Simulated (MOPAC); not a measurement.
# CH8BGeN (SMILES BC[NH][GeH3]): PM6

Aim: the vertical ionisation energy of CH8BGeN at PM6, from 2 runs. 

Program for the calculation: MOPAC 23.2.5.

6 further runs of the same task are left out: 6 set aside as unsound or not needed.

## 1. The structure to begin with

CH8BGeN has 12 atoms, charge 0, and is taken as a singlet. SMILES: `BC[NH][GeH3]`. Geometry: optimised at PM6. This is one conformer, not always the lowest.

Bond lengths: B1–C2 1.576 Å, C2–N3 1.472 Å, N3–Ge4 1.879 Å, B1–H5 1.183 Å, B1–H6 1.182 Å, C2–H7 1.115 Å, C2–H8 1.113 Å, N3–H9 1.024 Å, Ge4–H10 1.522 Å, Ge4–H11 1.522 Å, Ge4–H12 1.523 Å. Some angles: B1–C2–N3 112.6°, C2–N3–Ge4 116.1°, B1–C2–H7 106.4°, B1–C2–H8 105.9°, N3–C2–H7 109.2°, N3–C2–H8 116.0°, C2–B1–H5 117.3°, C2–B1–H6 120.6°, C2–N3–H9 110.0°, Ge4–N3–H9 112.4°.

## 2. Vibrational wavenumbers at PM6

Input file input.mop:

```
FORCE THERMO(200,600,200) PM6 AUX(PRECISION=6) T=10M THREADS=1
CH8BGeN, PM6
BC[NH][GeH3]
B     -1.945121 1     0.720806 1     0.766917 1
C     -0.801615 1     0.212609 1    -0.191150 1
N      0.508186 1     0.142728 1     0.477465 1
Ge     1.927901 1    -0.529324 1    -0.552914 1
H     -2.985050 1     0.993621 1     0.272531 1
H     -1.762882 1     0.799210 1     1.932366 1
H     -0.746473 1     0.943203 1    -1.031809 1
H     -1.175143 1    -0.737974 1    -0.633923 1
H      0.416712 1    -0.337188 1     1.376848 1
H      3.125367 1    -0.432843 1     0.382201 1
H      1.657878 1    -1.957647 1    -1.005366 1
H      2.033280 1     0.434058 1    -1.727225 1
```

On the command line:

```console
$ mopac input.mop
```

input.out:

```text
MOPAC v23.2.5
PM6 CALCULATION RESULTS
[...]
           Empirical Formula: C H8 N B Ge  =    12 atoms
      MOLECULAR POINT GROUP   :   C1
[...]
 DIPOLE           X         Y         Z       TOTAL
 POINT-CHG.     0.681    -0.669     0.396     1.034
 HYBRID         0.237    -0.232     0.882     0.943
 SUM            0.919    -0.901     1.278     1.814
          GRADIENT NORM =   0.08152
[...]
          ZERO POINT ENERGY      53.479 KCAL/MOL
[...]
 FREQUENCY            66.74         B  1 -- C  2         +23.0% (716.1%)      0.0%
[...]
 FREQUENCY            75.90         N  3 -- Ge 4         +21.2% (431.7%)      0.0%
[...]
 FREQUENCY          2693.34         C  2 -- H  7         +64.8% ( 79.6%)     98.4%
[...]
 FREQUENCY          2784.87         N  3 -- H  9         +97.8% ( 99.3%)     99.7%
[...]
 FREQUENCY          2858.19         B  1 -- H  5         +53.1% ( 73.0%)     95.2%
[...]
 FREQUENCY          2956.80         B  1 -- H  6         +52.4% ( 73.8%)     97.9%
[...]
   TEMP. (K)   PARTITION FUNCTION   H.O.F.    ENTHALPY  HEAT CAPACITY ENTROPY
                                   KCAL/MOL   CAL/MOLE    CAL/K/MOL  CAL/K/MOL
 298.00  VIB.     0.5927D+02                  2751.0091    18.8039    17.3434
         ROT.     0.1045D+06                   888.2803     2.9808    25.9474
         INT.     0.6195D+07                  3639.2894    21.7847    43.2908
         TRA.     0.1231D+28                  1480.4672     4.9680    40.1960
         TOT.                       39.190    5119.7566    26.7527    83.4868
 200.00  VIB.     0.1298D+02                  1227.3930    12.2765    11.2303
         ROT.     0.5747D+05                   596.1613     2.9808    24.7587
[...]
           FORCE CONSTANT IN CARTESIAN COORDINATES (Millidynes/A)
    ATOM   CHEMICAL       X               Y               Z
   NUMBER   SYMBOL  FORCE CONSTANT  FORCE CONSTANT  FORCE CONSTANT
      1       B        6.988338        7.566631        2.141371
      2       C        6.729622        7.339006        5.392530
      3       N        5.057300        7.047649        3.180411
      4      Ge        3.682088        4.559899        4.330066
      5       H        1.418324        3.573221        0.347773
      6       H        1.633906        3.362794        0.356469
      7       H        0.828963        1.530988        2.851764
      8       H        0.799965        1.858199        2.431757
      9       H        1.571929        2.083152        2.058157
     10       H        0.356055        3.022254        0.244538
[...]
 * JOB ENDED NORMALLY *
[...]
```

Wall time 0.35 s (1 thread of AMD EPYC 7R43 (Zen 3), shared host).

## 3. The doublet cation: a single-point energy at PM6

Input file job.mop:

```
PM6 UHF CHARGE=1 DOUBLET DISP 1SCF AUX(PRECISION=9) THREADS=1
PM6 energy

B -1.945121 1 0.720806 1 0.766917 1
C -0.801615 1 0.212609 1 -0.191150 1
N 0.508186 1 0.142728 1 0.477465 1
Ge 1.927901 1 -0.529324 1 -0.552914 1
H -2.985050 1 0.993621 1 0.272531 1
H -1.762882 1 0.799210 1 1.932366 1
H -0.746473 1 0.943203 1 -1.031809 1
H -1.175143 1 -0.737974 1 -0.633923 1
H 0.416712 1 -0.337188 1 1.376848 1
H 3.125367 1 -0.432843 1 0.382201 1
H 1.657878 1 -1.957647 1 -1.005366 1
H 2.033280 1 0.434058 1 -1.727225 1
```

On the command line:

```console
$ mopac job.mop
```

job.out, cut to the lines that bear on the results:

```text
MOPAC v23.2.5
PM6 CALCULATION RESULTS
[...]
           Empirical Formula: C H8 N B Ge  =    12 atoms
      MOLECULAR POINT GROUP   :   C1
[...]
     SCF FIELD WAS ACHIEVED
[...]
                              SUM =        221.34440 KCAL/MOL = FINAL HEAT OF FORMATION
          TOTAL ENERGY            =       -536.89014 EV
          ELECTRONIC ENERGY       =      -1935.39214 EV
          CORE-CORE REPULSION     =       1398.50200 EV
          COSMO AREA              =        133.36 SQUARE ANGSTROMS
          COSMO VOLUME            =        123.64 CUBIC ANGSTROMS
          IONIZATION POTENTIAL    =         15.717926 EV
          ALPHA SOMO LUMO (EV)    =        -15.762 -5.576
          BETA  SOMO LUMO (EV)    =        -15.718 -7.287
          NO. OF ALPHA ELECTRONS  =         12
          NO. OF BETA  ELECTRONS  =         11
          MOLECULAR WEIGHT        =        117.4809         POINT GROUP:  C1
[...]
                             CARTESIAN COORDINATES
   1    B       -1.945121000     0.720806000     0.766917000
[...]
              NET ATOMIC CHARGES AND DIPOLE CONTRIBUTIONS
  ATOM NO.   TYPE          CHARGE      No. of ELECS.   s-Pop       p-Pop
    1          B           0.190626        2.8094     1.13208     1.67730
    2          C          -0.495881        4.4959     1.12724     3.36864
    3          N          -0.018684        5.0187     1.54081     3.47788
    4         Ge           0.168342        3.8317     1.20461     2.62705
    5          H           0.058655        0.9413     0.94134
    6          H           0.040150        0.9598     0.95985
    7          H           0.230293        0.7697     0.76971
    8          H           0.251106        0.7489     0.74889
    9          H           0.254400        0.7456     0.74560
   10          H           0.101547        0.8985     0.89845
   11          H           0.116161        0.8838     0.88384
   12          H           0.103285        0.8967     0.89671
 DIPOLE           X         Y         Z       TOTAL
 POINT-CHG.    -2.598    -0.122     0.802     2.722
 HYBRID         0.037    -0.129     0.188     0.231
 SUM           -2.560    -0.250     0.990     2.757
[...]
                    (S**2)  =    0.766063
[...]
 * JOB ENDED NORMALLY *
[...]
```

Run time: 0.06 s. Hardware: 1 thread of AMD EPYC 7R43 (Zen 3), shared host.

## 4. Summary of results

Level: PM6.

| quantity | value |
| --- | --- |
| run 2, PM6: heat of formation | 39.2 kcal/mol |
| run 2, PM6: lowest harmonic wavenumber | 67 cm⁻¹ |
| run 2, PM6: highest harmonic wavenumber | 2957 cm⁻¹ |
| run 2, PM6: zero-point energy | 223.8 kJ/mol |
| doublet cation: total energy | -19.73035 Eh |
| doublet cation: HOMO energy (over α and β) | -15.72 eV |
| doublet cation: LUMO energy (over α and β) | -7.29 eV |
| doublet cation: heat of formation | 221.3 kcal/mol |
| doublet cation: ⟨S²⟩ | 0.766 |
| vertical ionisation energy (to the doublet cation) | 7.899 eV |

**Reading.** Removing an electron at fixed nuclei costs 7.90 eV (762 kJ/mol). All 30 modes (run 2, PM6) are real, so the shape is a minimum at this level.
